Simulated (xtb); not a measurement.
# CH7B2FN− (SMILES BN[BH2-]CF), step by step

Wanted: a geometry optimisation (singlet CH7B2FN−, GFN1-xTB), then a structure relaxation (singlet AlH5O, GFN1-xTB), then a geometry optimisation (singlet CH12AlB2FNO−, GFN1-xTB) of CH7B2FN and its partners. 

The results are computed with xtb 6.7.1 later snapshot.

## 1. Starting point

The species is CH7B2FN− (12 atoms), meant as a singlet with charge -1. As SMILES, `BN[BH2-]CF`. Geometry: relaxed at GFN2-xTB. This is one conformer, not always the lowest. The run starts from this shape.

Bond lengths: B1–N2 1.362 Å, N2–B3 1.544 Å, B3–C4 1.653 Å, C4–F5 1.410 Å, B1–H6 1.200 Å, B1–H7 1.184 Å, N2–H8 1.012 Å, B3–H9 1.202 Å, B3–H10 1.228 Å, C4–H11 1.100 Å, C4–H12 1.101 Å. Some angles: B1–N2–B3 132.6°, N2–B3–C4 109.3°, B3–C4–F5 116.2°, B1–N2–H8 117.2°, B3–N2–H8 110.2°, N2–B1–H6 120.6°, N2–B1–H7 121.2°, N2–B3–H9 111.1°, N2–B3–H10 109.1°, C4–B3–H9 111.1°.

## 2. A geometry optimisation at GFN1-xTB (run 1)

File .CHRG:

```
-1
```

File .UHF:

```
0
```

File struc.tmol:

```
$coord
     -1.531811996622      3.307266382491      1.743914856850  b
     -0.637990436935      0.914117218265      1.423473997897  n
      1.501897632069     -0.189898578264     -0.225047484182  b
      0.435657460771     -2.692236117971     -1.762301892042  c
     -1.355273782059     -2.218765237446     -3.678446387890  f
     -3.241333838003      3.717147978923      3.176629615496  h
     -0.634532238127      5.036932704361      0.644604478371  h
     -1.483113754390     -0.476626723153      2.428468145495  h
      2.311456303859      1.368161714229     -1.664924304840  h
      3.181656286987     -1.004162668104      1.154244716921  h
      1.966789155988     -3.708077293524     -2.732638462515  h
     -0.513400793538     -4.053840482547     -0.507977279561  h
$end
```

Started as:

```sh
$ xtb struc.tmol --gfn 1 -o tight | tee xtb.out
```

What it wrote:

```text
* xtb version 6.7.1
[...]
          :  # basis functions                  34          :
[...]
          :  # electrons                        30          :
[...]
          :  Hamiltonian                  GFN1-xTB          :
[...]
          :  net charge                         -1          :
          :  unpaired electrons                  0          :
[...]
   *** convergence criteria satisfied after 9 iterations ***
[...]
   *** GEOMETRY OPTIMIZATION CONVERGED AFTER 12 ITERATIONS ***
[...]
   *** convergence criteria satisfied after 3 iterations ***
[...]
         ::                     SUMMARY                     ::
         :::::::::::::::::::::::::::::::::::::::::::::::::::::
         :: total energy             -17.272827910159 Eh    ::
         :: gradient norm              0.000105074563 Eh/a0 ::
         :: HOMO-LUMO gap              5.262122029135 eV    ::
         ::.................................................::
         :: SCC energy               -17.410733768523 Eh    ::
         :: -> electrostatic           0.139338456539 Eh    ::
         :: repulsion energy           0.141135875795 Eh    ::
         :: dispersion energy         -0.003230017431 Eh    ::
         :: halogen bond corr.         0.000000000000 Eh    ::
         :: add. restraining           0.000000000000 Eh    ::
         :: total charge              -1.000000000000 e     ::
         :::::::::::::::::::::::::::::::::::::::::::::::::::::
[...]
        15        2.0000           -0.2044631              -5.5637 (HOMO)
        16                         -0.0110836              -0.3016 (LUMO)
[...]
          | TOTAL ENERGY              -17.272827910159 Eh   |
          | GRADIENT NORM               0.000105074563 Eh/α |
          | HOMO-LUMO GAP               5.262122029135 eV   |
           -------------------------------------------------
[...]
```

Standard error:

```text
normal termination of xtb
```

Wall time 0.099 s (1 thread of Arm Neoverse V1, shared host).

Steps, from the record of the run:

```csv
step,energy from the first frame kept (eV)
0,0.0000
1,-0.0190
2,-0.0227
3,-0.0234
4,-0.0237
5,-0.0239
6,-0.0241
7,-0.0243
8,-0.0244
9,-0.0245
10,-0.0245
11,-0.0245
```

After the run. Bond lengths: B1–N2 1.373 Å, N2–B3 1.577 Å, B3–C4 1.634 Å, C4–F5 1.407 Å, B1–H6 1.208 Å, B1–H7 1.196 Å, N2–H8 1.010 Å, B3–H9 1.212 Å, B3–H10 1.230 Å, C4–H11 1.102 Å, C4–H12 1.102 Å. Some angles: B1–N2–B3 131.4°, N2–B3–C4 108.9°, B3–C4–F5 115.1°, B1–N2–H8 116.9°, B3–N2–H8 111.7°, N2–B1–H6 120.3°, N2–B1–H7 122.0°, N2–B3–H9 110.5°, N2–B3–H10 108.4°, C4–B3–H9 112.0°.

## 3. AlH5O: a structure relaxation at GFN1-xTB (run 2)

File coord:

```
$coord
     -0.330702071810     -1.878274384311      0.065327832128  o
      0.240977875412      1.642436563957     -0.106939601393  al
     -1.445829457951     -2.669483815430      1.269820366704  h
      0.642128937148     -3.116063893202     -0.853324728836  h
      0.958960419203      1.673862709410     -2.991001818274  h
     -2.505946916605      2.394169616333      0.754907792266  h
      2.440392317342      1.953334305981      1.861210157405  h
$end
```

Started as:

```sh
$ xtb coord --gfn 1 --chrg 0 -o tight > out.txt 2> xtb.err
```

What it wrote:

```text
* xtb version 6.7.1
[...]
          :  # basis functions                  24          :
[...]
          :  # electrons                        14          :
[...]
          :  Hamiltonian                  GFN1-xTB          :
[...]
          :  net charge                          0          :
          :  unpaired electrons                  0          :
[...]
   *** convergence criteria satisfied after 9 iterations ***
[...]
   *** GEOMETRY OPTIMIZATION CONVERGED AFTER 9 ITERATIONS ***
[...]
   *** convergence criteria satisfied after 3 iterations ***
[...]
         ::                     SUMMARY                     ::
         :::::::::::::::::::::::::::::::::::::::::::::::::::::
         :: total energy              -8.696113733875 Eh    ::
         :: gradient norm              0.000324223166 Eh/a0 ::
         :: HOMO-LUMO gap              5.293724538752 eV    ::
         ::.................................................::
         :: SCC energy                -8.748098903486 Eh    ::
         :: -> electrostatic           0.048929992523 Eh    ::
         :: repulsion energy           0.053161678954 Eh    ::
         :: dispersion energy         -0.001176509343 Eh    ::
         :: halogen bond corr.         0.000000000000 Eh    ::
         :: add. restraining           0.000000000000 Eh    ::
         :: total charge              -0.000000000000 e     ::
         :::::::::::::::::::::::::::::::::::::::::::::::::::::
[...]
         7        2.0000           -0.4051835             -11.0256 (HOMO)
         8                         -0.2106427              -5.7319 (LUMO)
[...]
          | TOTAL ENERGY               -8.696113733875 Eh   |
          | GRADIENT NORM               0.000324223166 Eh/α |
          | HOMO-LUMO GAP               5.293724538752 eV   |
           -------------------------------------------------
[...]
```

Standard error:

```text
normal termination of xtb
```

Wall time 0.046 s (1 thread of Arm Neoverse V1, shared host).

Steps, from the record of the run:

```
step  energy from the first frame kept (eV)
   0                                 0.0000
   1                                -0.0295
   2                                -0.0599
   3                                -0.0709
   4                                -0.0759
   5                                -0.0771
   6                                -0.0770
   7                                -0.0774
   8                                -0.0774
```

After the run. Bond lengths: O1–Al2 2.020 Å, O1–H3 0.958 Å, O1–H4 0.958 Å, Al2–H5 1.546 Å, Al2–H6 1.546 Å, Al2–H7 1.548 Å. Angles: O1–Al2–H5 97.3°, O1–Al2–H6 97.0°, O1–Al2–H7 100.1°, Al2–O1–H3 125.3°, Al2–O1–H4 125.7°, H5–Al2–H6 118.8°, H5–Al2–H7 117.6°, H6–Al2–H7 117.7°, H3–O1–H4 108.2°.

## 4. CH12AlB2FNO−: a structure relaxation at GFN1-xTB (run 3)

File coord:

```
$coord
     -1.531811996622      3.307266382491      1.743914856850  b
     -0.637990436935      0.914117218265      1.423473997897  n
      1.501897632069     -0.189898578264     -0.225047484182  b
      0.435657460771     -2.692236117971     -1.762301892042  c
     -1.355273782059     -2.218765237446     -3.678446387890  f
     -3.241333838003      3.717147978923      3.176629615496  h
     -0.634532238127      5.036932704361      0.644604478371  h
     -1.483113754390     -0.476626723153      2.428468145495  h
      2.311456303859      1.368161714229     -1.664924304840  h
      3.181656286987     -1.004162668104      1.154244716921  h
      1.966789155988     -3.708077293524     -2.732638462515  h
     -0.513400793538     -4.053840482547     -0.507977279561  h
      1.098327720894      5.205893117164      7.702674862065  o
      3.067838082501      5.573690512800     10.658622260727  al
      0.024056213566      6.513715876234      7.027494614997  h
      0.840928125458      3.621697912368      6.838692077886  h
      5.125466373300      3.574851601738      9.880716501525  h
      3.585339581730      8.477462573161     10.266390706299  h
      1.107152741896      4.788754972414     12.743632683071  h
$end
```

Started as:

```sh
$ xtb --gfn 1 -o tight -c -1 -- coord > out.txt
```

What it wrote:

```text
* xtb version 6.7.1
[...]
          :  # basis functions                  58          :
[...]
          :  # electrons                        44          :
[...]
          :  Hamiltonian                  GFN1-xTB          :
[...]
          :  net charge                         -1          :
          :  unpaired electrons                  0          :
[...]
   *** convergence criteria satisfied after 10 iterations ***
[...]
   *** GEOMETRY OPTIMIZATION CONVERGED AFTER 102 ITERATIONS ***
[...]
   *** convergence criteria satisfied after 3 iterations ***
[...]
         ::                     SUMMARY                     ::
         :::::::::::::::::::::::::::::::::::::::::::::::::::::
         :: total energy             -26.032268205289 Eh    ::
         :: gradient norm              0.000241615142 Eh/a0 ::
         :: HOMO-LUMO gap              5.371369635907 eV    ::
         ::.................................................::
         :: SCC energy               -26.202134717831 Eh    ::
         :: -> electrostatic           0.189152019535 Eh    ::
         :: repulsion energy           0.176870834985 Eh    ::
         :: dispersion energy         -0.007004322443 Eh    ::
         :: halogen bond corr.         0.000000000000 Eh    ::
         :: add. restraining           0.000000000000 Eh    ::
         :: total charge              -1.000000000000 e     ::
         :::::::::::::::::::::::::::::::::::::::::::::::::::::
[...]
        22        2.0000           -0.2205268              -6.0008 (HOMO)
        23                         -0.0231326              -0.6295 (LUMO)
[...]
          | TOTAL ENERGY              -26.032268205289 Eh   |
          | GRADIENT NORM               0.000241615142 Eh/α |
          | HOMO-LUMO GAP               5.371369635907 eV   |
           -------------------------------------------------
[...]
```

Standard error:

```text
normal termination of xtb
```

Wall time 1.7 s (1 thread of Arm Neoverse V1, shared host).

Step by step:

| step | energy from the first frame kept (eV) |
| --- | --- |
| 0 | 0.0000 |
| 5 | -0.3461 |
| 10 | -0.5345 |
| 15 | -0.6177 |
| 20 | -0.6580 |
| 25 | -0.7345 |
| 30 | -0.7938 |
| 35 | -0.8109 |
| 40 | -0.8270 |
| 45 | -0.9060 |
| 50 | -1.0707 |
| 55 | -1.1448 |
| 60 | -1.1966 |
| 65 | -1.2139 |
| 70 | -1.2234 |
| 75 | -1.2318 |
| 80 | -1.2430 |
| 85 | -1.2559 |
| 90 | -1.2594 |
| 95 | -1.2606 |
| 100 | -1.2609 |
| 101 | -1.2609 |

After the run. Some bond lengths: B1–N2 1.523 Å, N2–B3 1.604 Å, B3–C4 1.624 Å, C4–F5 1.436 Å, O13–Al14 1.809 Å, B1–H6 1.189 Å, B1–H7 1.192 Å, N2–H8 1.023 Å, B3–H9 1.209 Å, B3–H10 1.204 Å, C4–H11 1.094 Å, C4–H12 1.095 Å, O13–H15 0.953 Å, N2–H16 1.014 Å, Al14–H17 1.584 Å, Al14–H18 1.595 Å. Some angles: B1–N2–B3 110.4°, N2–B3–C4 100.7°, B3–C4–F5 104.8°, B1–N2–H8 111.2°, B1–N2–H16 110.6°, B3–N2–H8 110.8°, B3–N2–H16 110.0°, N2–B1–H6 117.1°, N2–B1–H7 115.3°, N2–B3–H9 108.5°.

## 5. Results

| quantity | value |
| --- | --- |
| run 1, GFN1-xTB: total energy at the end | -17.27283 Eh |
| run 1, GFN1-xTB: HOMO energy | -5.56 eV |
| run 1, GFN1-xTB: LUMO energy | -0.30 eV |
| run 1, GFN1-xTB: HOMO–LUMO gap | 5.26 eV |
| run 1, GFN1-xTB: dispersion energy | -8.48 kJ/mol |
| AlH5O: total energy at the end | -8.69611 Eh |
| AlH5O: dipole moment | 6.55 D |
| AlH5O: HOMO energy | -11.03 eV |
| AlH5O: LUMO energy | -5.73 eV |
| AlH5O: HOMO–LUMO gap | 5.29 eV |
| AlH5O: dispersion energy | -3.09 kJ/mol |
| CH12AlB2FNO−: total energy at the end | -26.03227 Eh |
| CH12AlB2FNO−: HOMO energy | -6.00 eV |
| CH12AlB2FNO−: LUMO energy | -0.63 eV |
| CH12AlB2FNO−: HOMO–LUMO gap | 5.37 eV |
| CH12AlB2FNO−: dispersion energy | -18.39 kJ/mol |

**Reading.** The optimisation (run 1, GFN1-xTB) took 12 steps and changed the energy by -0.025 eV. Mulliken charges (run 1, GFN1-xTB) run from -0.40 on N2 to +0.15 on H8. The optimisation (AlH5O) took 9 steps and changed the energy by -0.077 eV. Mulliken charges (AlH5O) run from -0.53 on O1 to +0.38 on H3. The optimisation (CH12AlB2FNO−) took 102 steps and changed the energy by -1.261 eV. Bonds broke or formed on the way. Mulliken charges (CH12AlB2FNO−) run from -0.68 on O13 to +0.31 on B1.
